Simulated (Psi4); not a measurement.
**GeH4O2 (SMILES [OH][GeH2][OH]) at MP3/cc-pVDZ**

What is the vertical singlet–triplet gap of GeH4O2 at MP3/cc-pVDZ? 

Program for the calculation: Psi4 1.11.

4 further runs of the same task are left out: 3 that didn't finish, 1 set aside as unsound or not needed. Runs told in other sessions of the task aren't counted.

### Step 1. The system as given

The species is GeH4O2 (7 atoms), meant as a singlet with charge 0. SMILES: `[OH][GeH2][OH]`. Geometry: relaxed at PBE0-D4/def2-TZVP. This is one conformer, not always the lowest.

Bond lengths: O1–Ge2 1.776 Å, Ge2–O3 1.773 Å, O1–H4 0.959 Å, Ge2–H5 1.543 Å, Ge2–H6 1.525 Å, O3–H7 0.959 Å. Angles: O1–Ge2–O3 110.8°, O1–Ge2–H5 108.6°, O1–Ge2–H6 106.6°, O3–Ge2–H5 109.7°, O3–Ge2–H6 104.9°, Ge2–O1–H4 113.3°, Ge2–O3–H7 113.6°, H5–Ge2–H6 116.1°.

### Step 2. A single-point energy at MP3/cc-pVDZ

geh4o2.xyz reads:

```xyz
7
GeH4O2
O     -1.491300    -0.416000    -0.173900
Ge     0.023500     0.377000     0.305300
O      1.347400    -0.798900     0.400600
H     -1.634900    -0.418700    -1.122100
H      0.363400     1.460500    -0.739100
H     -0.172500     0.863100     1.737300
H      1.625600    -1.135200    -0.453800
```

job.py reads:

```python
import psi4

psi4.set_memory('2200 MB')
psi4.set_num_threads(1)
psi4.set_output_file('psi4.out', False)

with open('geh4o2.xyz') as f:
    atoms = ''.join(f.readlines()[2:])
mol = psi4.geometry('0 1\n' + atoms + 'symmetry c1\nno_reorient\nno_com')

psi4.set_options({
    'basis': 'cc-pVDZ',
    'puream': True,
    'e_convergence': 1e-09,
    'd_convergence': 1e-08,
    'scf_type': 'pk',
    'num_frozen_docc': 11,
    'mp_type': 'conv',
})

E = psi4.energy("mp3", molecule=mol)
print(f'mp3 energy: {E:.10f} Eh')
for k, v in sorted(psi4.core.scalar_variables().items()):
    print(f'{k:45s} {v:18.10f}')
```

Started as:

```bash
$ python job.py
```

psi4.out:

```text
[...]
  Running in c1 symmetry.
[...]
  Nuclear repulsion =  219.679499594560724
[...]
  Multiplicity = 1
[...]
  Nalpha       = 26
  Nbeta        = 26
[...]
    Number of basis functions: 75
[...]
   @RHF iter   1: -2226.89304819904919   -4.23486e+00   1.44550e-02 ADIIS/DIIS
[...]
   @RHF iter  12: -2227.43200116009621    4.54747e-13   2.76567e-09 DIIS
[...]
    Orbital Energies [Eh]
    ---------------------
    Doubly Occupied:
       1A   -405.319337     2A    -52.219270     3A    -46.308462
       4A    -46.308377     5A    -46.308165     6A    -20.554130
       7A    -20.553112     8A     -7.242678     9A     -5.218764
      10A     -5.218192    11A     -5.217053    12A     -1.693677
      13A     -1.690670    14A     -1.685216    15A     -1.682375
      16A     -1.682183    17A     -1.324347    18A     -1.303960
      19A     -0.758649    20A     -0.661860    21A     -0.625827
      22A     -0.548412    23A     -0.524127    24A     -0.497418
      25A     -0.479323    26A     -0.459303
[...]
  @RHF Final Energy: -2227.43200116009621
   => Energetics <=
    Nuclear Repulsion Energy =            219.6794995945607241
    One-Electron Energy =               -3542.0532283549187014
    Two-Electron Energy =                1094.9417276002618564
    Total Energy =                      -2227.4320011600962061
[...]
 Multipole Moments:
 ------------------------------------------------------------------------------------
     Multipole            Electronic (a.u.)      Nuclear  (a.u.)        Total (a.u.)
 ------------------------------------------------------------------------------------
 L = 1.  Multiply by 2.5417464519 to convert [e a0] to [Debye]
 Dipole X            :          0.5604172           -0.4112044            0.1492128
 Dipole Y            :         -5.4400299            5.8855520            0.4455221
 Dipole Z            :        -21.8338843           20.7973809           -1.0365034
 Magnitude           :                                                    1.1380219
[...]
	SCS-MP2 Total Energy (a.u.)        : -2227.92157509544131
	SOS-MP2 Total Energy (a.u.)        : -2227.91647870478118
[...]
	SOS-PI-MP2 Total Energy (a.u.)     : -2227.95374620821849
[...]
	MP2 Total Energy (a.u.)            : -2227.93176787676020
[...]
	SCS-MP3 Total Energy (a.u.)        : -2227.92470882409634
[...]
	MP3 Total Energy (a.u.)            : -2227.94430279138123
[...]
```

Run time: 11 s. Hardware: 1 thread of Intel Xeon 6975P-C (Granite Rapids), shared host; peak memory 0.45 GiB.

### Step 3. The triplet, same level

job.dat reads:

```
memory 2200 MB

molecule molecule1 {
  0 3
  O     -1.491300    -0.416000    -0.173900
  Ge     0.023500     0.377000     0.305300
  O      1.347400    -0.798900     0.400600
  H     -1.634900    -0.418700    -1.122100
  H      0.363400     1.460500    -0.739100
  H     -0.172500     0.863100     1.737300
  H      1.625600    -1.135200    -0.453800
  symmetry c1
  no_reorient
  no_com
}

set basis cc-pVDZ
set reference uhf
set puream true
set e_convergence 1e-09
set d_convergence 1e-08
set scf_type pk
set num_frozen_docc 11
set maxiter 100
set mp_type conv

energy('mp3')
```

Started as:

```bash
$ psi4 -i job.dat -o job.out -n 1
```

job.out:

```text
[...]
  Running in c1 symmetry.
[...]
  Nuclear repulsion =  219.679499594560724
[...]
  Multiplicity = 3
[...]
  Nalpha       = 27
  Nbeta        = 25
[...]
    Number of basis functions: 75
[...]
   @UHF iter   1: -2226.47590405437086   -3.81772e+00   1.48775e-02 DIIS/ADIIS
[...]
   @UHF iter  26: -2227.18356719474150   -1.81899e-12   7.12862e-09 DIIS
[...]
   @S^2 Observed:                2.007591818E+00
[...]
    Orbital Energies [Eh]
    ---------------------
    Alpha Occupied:
       1A   -405.337245     2A    -52.238356     3A    -46.328007
       4A    -46.327041     5A    -46.326457     6A    -20.743113
       7A    -20.559258     8A     -7.262374     9A     -5.240576
      10A     -5.236558    11A     -5.234629    12A     -1.719495
      13A     -1.710435    14A     -1.703154    15A     -1.700806
      16A     -1.700295    17A     -1.537704    18A     -1.322421
      19A     -0.855690    20A     -0.779811    21A     -0.760186
      22A     -0.687301    23A     -0.620842    24A     -0.538160
      25A     -0.508423    26A     -0.483714    27A     -0.141605
    Alpha Virtual:
[...]
  @UHF Final Energy: -2227.18356719474150
   => Energetics <=
    Nuclear Repulsion Energy =            219.6794995945607241
    One-Electron Energy =               -3539.8781372996450045
    Two-Electron Energy =                1093.0150705103428663
    Total Energy =                      -2227.1835671947414994
  UHF NO Occupations:
  HONO-2 :   25  A 1.9979145
  HONO-1 :   26  A 1.0000000
  HONO-0 :   27  A 1.0000000
  LUNO+0 :   28  A 0.0020855
  LUNO+1 :   29  A 0.0006546
[...]
 Multipole Moments:
 ------------------------------------------------------------------------------------
     Multipole            Electronic (a.u.)      Nuclear  (a.u.)        Total (a.u.)
 ------------------------------------------------------------------------------------
 L = 1.  Multiply by 2.5417464519 to convert [e a0] to [Debye]
 Dipole X            :          0.5848228           -0.4112044            0.1736184
 Dipole Y            :         -5.3131849            5.8855520            0.5723671
 Dipole Z            :        -20.8428680           20.7973809           -0.0454871
 Magnitude           :                                                    0.5998471
[...]
	SCS-MP2 Total Energy (a.u.)        : -2227.63524619927466
	SOS-MP2 Total Energy (a.u.)        : -2227.63009946291277
[...]
	SOS-PI-MP2 Total Energy (a.u.)     : -2227.66444809892619
[...]
	MP2 Total Energy (a.u.)            : -2227.64553967199799
[...]
	SCS-MP3 Total Energy (a.u.)        : -2227.64102244569585
[...]
	MP3 Total Energy (a.u.)            : -2227.66864465768185
[...]
```

Wall time 13 s (1 thread of Intel Xeon 6975P-C (Granite Rapids), shared host); peak memory 0.45 GiB.

### Step 4. Summary of results

Level: MP3/cc-pVDZ, 11 core orbitals frozen.

| quantity | value |
| --- | --- |
| singlet: total energy | -2227.94430 Eh |
| singlet: HOMO energy (Hartree–Fock orbitals) | -12.50 eV |
| singlet: LUMO energy (Hartree–Fock orbitals) | 4.13 eV |
| singlet: HOMO–LUMO gap (Hartree–Fock orbitals) | 16.63 eV |
| singlet: correlation energy (11 core orbitals frozen) | -512.3 mEh |
| triplet: total energy | -2227.66864 Eh |
| triplet: HOMO energy (Hartree–Fock orbitals) (highest over α and β) | -3.85 eV |
| triplet: LUMO energy (Hartree–Fock orbitals) (lowest over α and β) | -0.26 eV |
| triplet: correlation energy (11 core orbitals frozen) | -485.1 mEh |
| triplet: ⟨S²⟩ of the reference determinant | 2.008 |
| vertical energy of the triplet above the singlet | 7.501 eV |

In words: At this shape the triplet lies 7.50 eV (724 kJ/mol) above the singlet.
